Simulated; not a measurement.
# TiCl2: magnetic order and moments

Aim, for TiCl2: find which magnetic order is lowest.

Computed with an electronic-structure code (DFT r2SCAN, scalar-relativistic, plane waves, PAW for the base; runs at other levels say so in their headings and inputs, unless a step's input says otherwise).

2 further runs of the same task are left out: 2 set aside as unsound or not needed. Runs told in other sessions of the task aren't counted.

## (1) The structure to begin with

Symmetry: Fm-3m, No. 225, cubic system. Conventional cell: a = 6.269 Å, b = 6.269 Å, c = 6.269 Å, α = 90.00°, β = 90.00°, γ = 90.00°. Ti (site symmetry m-3m) has 8 Cl at 2.71 Å in its first shell of neighbours. Around Cl (site symmetry -43m) lie 4 Ti at 2.71 Å.

Structure file:

```
CELL_PARAMETERS angstrom
0.00000 3.13457 3.13457
3.13457 0.00000 3.13457
3.13457 3.13457 0.00000
ATOMIC_POSITIONS crystal
Ti 0.00000 0.00000 0.00000
Cl 0.25000 0.25000 0.25000
Cl 0.75000 0.75000 0.75000
```

It is the result of an earlier relaxation at this level (volume 20.53 Å³/atom; gap on the mesh: 1.89 eV, site moments up to 1.6 μB).

The structure is invented: a known structure type filled with these elements, not a reported compound.

## (2) Start: ferromagnetic, with U = 6 eV

input.yaml

```yaml
crystal:
  lattice:
    - [0.0, 3.1345682126, 3.1345682126]
    - [3.1345682126, 0.0, 3.1345682126]
    - [3.1345682126, 3.1345682126, 0.0]
  atoms:
    - { symbol: Ti, position: [0.0, 0.0, 0.0], spin: 1.0 }
    - { symbol: Cl, position: [0.25, 0.25, 0.25] }
    - { symbol: Cl, position: [0.75, 0.75, 0.75] }
basis:
  ecutwfc: 500
kpoints:
  mp_grid: { grid: [8, 8, 8] }
hamiltonian:
  xc: r2scan
  hubbard: { sites: [{ species: Ti, l: d, u_eff: 6.0 }] }
scf:
  occupations: { method: gaussian, width: 0.05 }
output:
  forces: true
  stress: true
  eigenvalues: true
  populations: true
magnetization:
  spin_polarized: true
```

Command:

```bash
> dft run input.yaml --threads 1 --pin off --max-ram 2560MiB --backend cpu --events-out ev --progress --plain --runs-dir out
```

Log, cut to the lines that bear on the results:

```text
Warning: RAYON_NUM_THREADS=1 ignored (pool sized by the plan → 1); use --threads N
Ti: projections on atomic orbitals take those of the free atom [Ne] 3s2 3p6 3d2 4s2, of charge +0.00 (hamiltonian.pseudopotentials.projection_atoms); the dataset's partial waves leave at most 4.1e-7 of an orbital's norm unspanned inside its sphere
Cl: projections on atomic orbitals take those of the free atom [Ne] 3s2 3p5, of charge +0.00 (hamiltonian.pseudopotentials.projection_atoms); the dataset's partial waves leave at most 2.1e-7 of an orbital's norm unspanned inside its sphere
[...]
Pseudopotentials: kind: paw
Pseudopotential: Ti, paw, valence charge 12, recommended cutoff 500 eV (meta_gga), Ti.paw
Pseudopotential: Cl, paw, valence charge 7, recommended cutoff 500 eV (meta_gga), Cl.paw
Functional definition: r2SCAN
[...]
Crystal: 3 atoms, lattice volume = 61.598 Å³
Basis set: ecut = 500 eV, 1471 PW (Γ), exchange–correlation on 144×144×144 points (64 copies of the dense FFT grid, shifted against one another)
Bands: 18, of which v1, the nominal top of the filled ones, is band 13 counted from 1 (12 counted from 0)
Symmetry: 48 space group operations
Space group: Fm-3m (ITA 225), of the structure as read, at distance tolerance 3.9e-5 Å
Magnetic group: BNS 225.116 (UNI 1618), of the structure as read, at distance tolerance 3.9e-5 Å
k-points: 29 of 512
[...]
Starting moments: Σ|m| = 1 μB on 1 of 3 sites
[...]
this state was not tested for a lower state beside it, because the mixer in use, unlike msr1, does not test its closes by its own steps (another_mixer; see scf.mixing.algorithm and scf.lower_state_search)
SCF converged after 12 iterations
Magnetization: 2.0000 μB (14.0000 up, 12.0000 down)
Absolute magnetization: 2.0758 μB (∫|ρ↑−ρ↓|, with the PAW one-centre terms)
Spin contamination: 0.0046 ħ² per cell (⟨S²⟩ above its minimum at these occupations)
Per-site moments (μB) at R_I (Å): [(1.6880526117116608, 1.1197789770777973), (-0.006944554322453143, 1.1197789770777973), (-0.006944554322452923, 1.1197789770777973)]
Free energy (F): -4674.682406 eV
[...]
E sigma→0 (E₀):  -4674.682406 eV
Fermi energy:    8.231046 eV
[...]
--- Forces (eV/Å), atoms counted from 1 ---
  atom   1  Ti    -0.00000000     0.00000000     0.00000000
  atom   2  Cl     0.00000000     0.00000000    -0.00000000
  atom   3  Cl     0.00000000    -0.00000000    -0.00000000
[...]
--- Stress (GPa, compression-positive) ---
        6.476294      -0.000000       0.000000
       -0.000000       6.476294      -0.000000
       -0.000000       0.000000       6.476294
  P = ⅓ Tr σ = 6.4763 GPa (64.763 kbar)
--- Band table (eV; the first three rows and the last of 58) ---
  k-point 0 ↑: bands = ["-52.4251", "-27.7350", "-27.7350", "-27.7350", "-9.9921", "-7.9310", "2.2580", "2.2580", "2.2580", "3.8332", "3.8332", "4.6816", "4.6816", "4.6816", "10.9236", "12.5434", "12.5434", "12.5434"]
[...]
Occupation matrices written to <dir>
--- Löwdin populations: 3 sites ---
  site symbol       q [e]    m [muB]
     0     Ti     10.8700     2.0207
     1     Cl      7.5164    -0.0192
     2     Cl      7.5164    -0.0192
  spilling = 0.003736 (of n_electrons = 26.000000)
```

It took 2.3 min on 1 thread of Intel Xeon at 2.50GHz (Skylake/Cascade Lake), shared host; peak memory 0.95 GiB.

Result: -1558.2275 eV/atom at zero smearing, pressure 6.48 GPa and a gap of 5.39 eV on the mesh. Site moments in spheres: Ti +1.69 μB; cell moment 2.00 μB. The log warns that the state wasn't tested for a lower one.

[end of part 1 of 2]
